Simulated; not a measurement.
**HfTaCN: a listed cell, distorted in several ways**

Aim: see how energy, forces, stress and gap of HfTaCN answer to further strains and shifts, distortions that keep the symmetry, other functionals. Nothing is relaxed unless a step says so.

Method: DFT PBEsol, scalar-relativistic, plane waves, PAW.

## (1) The structure to begin with

It takes space group R3m (No. 160, trigonal). The conventional cell has a = 3.194 Å, b = 3.194 Å, c = 15.716 Å, α = 90.00°, β = 90.00°, γ = 120.00°. Hf (site symmetry 3m) is surrounded by 3 C at 2.26 Å and 3 N at 2.30 Å. Ta (site symmetry 3m) is surrounded by 3 C at 2.21 Å and 3 N at 2.28 Å. Around C (site symmetry 3m) lie 3 Ta at 2.21 Å and 3 Hf at 2.26 Å. Around N (site symmetry 3m) lie 3 Ta at 2.28 Å and 3 Hf at 2.30 Å.

Coordinates:

```cif
data_structure
_symmetry_space_group_name_H-M 'P 1'
_symmetry_Int_Tables_number 1
_cell_length_a 5.5537
_cell_length_b 5.5537
_cell_length_c 5.5537
_cell_angle_alpha 33.422
_cell_angle_beta 33.422
_cell_angle_gamma 33.422
_cell_volume 46.28
loop_
_atom_site_label
_atom_site_type_symbol
_atom_site_fract_x
_atom_site_fract_y
_atom_site_fract_z
_atom_site_occupancy
Hf1 Hf 0.25292 0.25292 0.25292 1
Ta1 Ta 0.74634 0.74634 0.74634 1
C1 C 0.00247 0.00247 0.00247 1
N1 N 0.49826 0.49826 0.49826 1
```

The structure comes from the Materials Project (structure only).

## (2) Functional and cell changed: r2SCAN

What differs from the listed cell: strain xx, yy, zz, yz, xz, xy = -1.8, -1.8, -0.3, +0.0, +0.0, +0.0 %; atoms moved by 0.03 Å root mean square, at most 0.05 Å.

input.yaml

```yaml
crystal:
  lattice:
    - [1.5688986962, 0.9058040846, 5.2252009703]
    - [-1.5688986962, 0.9058040846, 5.2252009703]
    - [0.0, -1.8116081692, 5.2252009703]
  atoms:
    - { symbol: Hf, position: [0.2509315245, 0.2509315245, 0.2509315245] }
    - { symbol: Ta, position: [0.7450240215, 0.7450240215, 0.7450240215] }
    - { symbol: C, position: [0.0054337267, 0.0054337267, 0.0054337267] }
    - { symbol: "N", position: [0.4986107273, 0.4986107273, 0.4986107273] }
basis:
  ecutwfc: 500
kpoints:
  mp_grid: { grid: [15, 15, 15] }
hamiltonian:
  xc: r2scan
scf:
  occupations: { method: gaussian, width: 0.1 }
output:
  forces: true
  stress: true
  eigenvalues: true
```

## (3) A distortion that keeps the symmetry

input.yaml

```yaml
crystal:
  lattice:
    - [1.6139488598, 0.9318138087, 4.8229239358]
    - [-1.6139488598, 0.9318138087, 4.8229239358]
    - [0.0, -1.8636276173, 4.8229239358]
  atoms:
    - { symbol: Hf, position: [0.2410411364, 0.2410411364, 0.2410411364] }
    - { symbol: Ta, position: [0.7277417519, 0.7277417519, 0.7277417519] }
    - { symbol: C, position: [0.0122066374, 0.0122066374, 0.0122066374] }
    - { symbol: "N", position: [0.5190104743, 0.5190104743, 0.5190104743] }
basis:
  ecutwfc: 420
kpoints:
  mp_grid: { grid: [15, 15, 15] }
hamiltonian:
  xc: pbesol
scf:
  occupations: { method: gaussian, width: 0.1 }
output:
  forces: true
  stress: true
  eigenvalues: true
```

## (4) A distortion of lower symmetry

input.yaml

```yaml
crystal:
  lattice:
    - [1.8670109298, 0.7835112732, 5.4348508438]
    - [-1.578360426, 0.911267852, 5.3243733423]
    - [0.2549656946, -2.0086275057, 5.4348493341]
  atoms:
    - { symbol: Hf, position: [0.2486298673, 0.2706727447, 0.2486298673] }
    - { symbol: Ta, position: [0.7435147138, 0.759858624, 0.7435147138] }
    - { symbol: C, position: [0.0107642603, -0.0196149854, 0.0107642603] }
    - { symbol: "N", position: [0.4970911587, 0.4890836167, 0.4970911587] }
basis:
  ecutwfc: 420
kpoints:
  mp_grid: { grid: [15, 15, 15] }
hamiltonian:
  xc: pbesol
scf:
  occupations: { method: gaussian, width: 0.1 }
output:
  forces: true
  stress: true
  eigenvalues: true
  populations: true
```

## (5) Functional and cell changed: r2SCAN

input.yaml

```yaml
crystal:
  lattice:
    - [1.60572453, 0.9270654897, 5.4245845349]
    - [-1.60572453, 0.9270654897, 5.4245845349]
    - [0.0, -1.8541309793, 5.4245845349]
  atoms:
    - { symbol: Hf, position: [0.2506169418, 0.2506169418, 0.2506169418] }
    - { symbol: Ta, position: [0.7458212324, 0.7458212324, 0.7458212324] }
    - { symbol: C, position: [0.0023044008, 0.0023044008, 0.0023044008] }
    - { symbol: "N", position: [0.501257425, 0.501257425, 0.501257425] }
basis:
  ecutwfc: 500
kpoints:
  mp_grid: { grid: [15, 15, 15] }
hamiltonian:
  xc: r2scan
scf:
  occupations: { method: gaussian, width: 0.1 }
output:
  forces: true
  stress: true
  eigenvalues: true
```

Q: Predict the outcome of this session. Wanted: for each run, case; energy; pressure; largest force.

**Answer**, as computed:

| step | case | energy (meV/atom) | pressure (GPa) | largest force (eV/Å) | gap on the mesh (eV) |
| --- | --- | --- | --- | --- | --- |
| 2 | functional and cell changed: r2SCAN | n/a | 8.9 | 1.20 | 0.00 |
| 3 | a distortion that keeps the symmetry | +0.0 | 38.4 | 7.12 | 0.00 |
| 4 | a distortion of lower symmetry | -382.1 | -33.5 | 1.27 | 0.00 |
| 5 | functional and cell changed: r2SCAN | n/a | -15.4 | 0.90 | 0.00 |

Energies are counted from step 3, with the smearing taken to zero. Other atoms or functionals have another zero of energy (n/a). A gap of 0.00 means none on the mesh at this level.

Among the distorted cells of the listed formula and level the largest force, 7.12 eV/Å, acts on Ta2 in step 3. The distorted cells of the listed formula and level show no gap on the mesh. The runs treat Hf, Ta without spin-orbit coupling.

Wall time of the runs with 4 atoms in the input: r2SCAN single point (2 runs), 40 to 42 s each; PBEsol single point (2 runs), 21 to 71 s each. They ran on one thread (processor not recorded). Each time covers all that its run computed. The program was a development build.
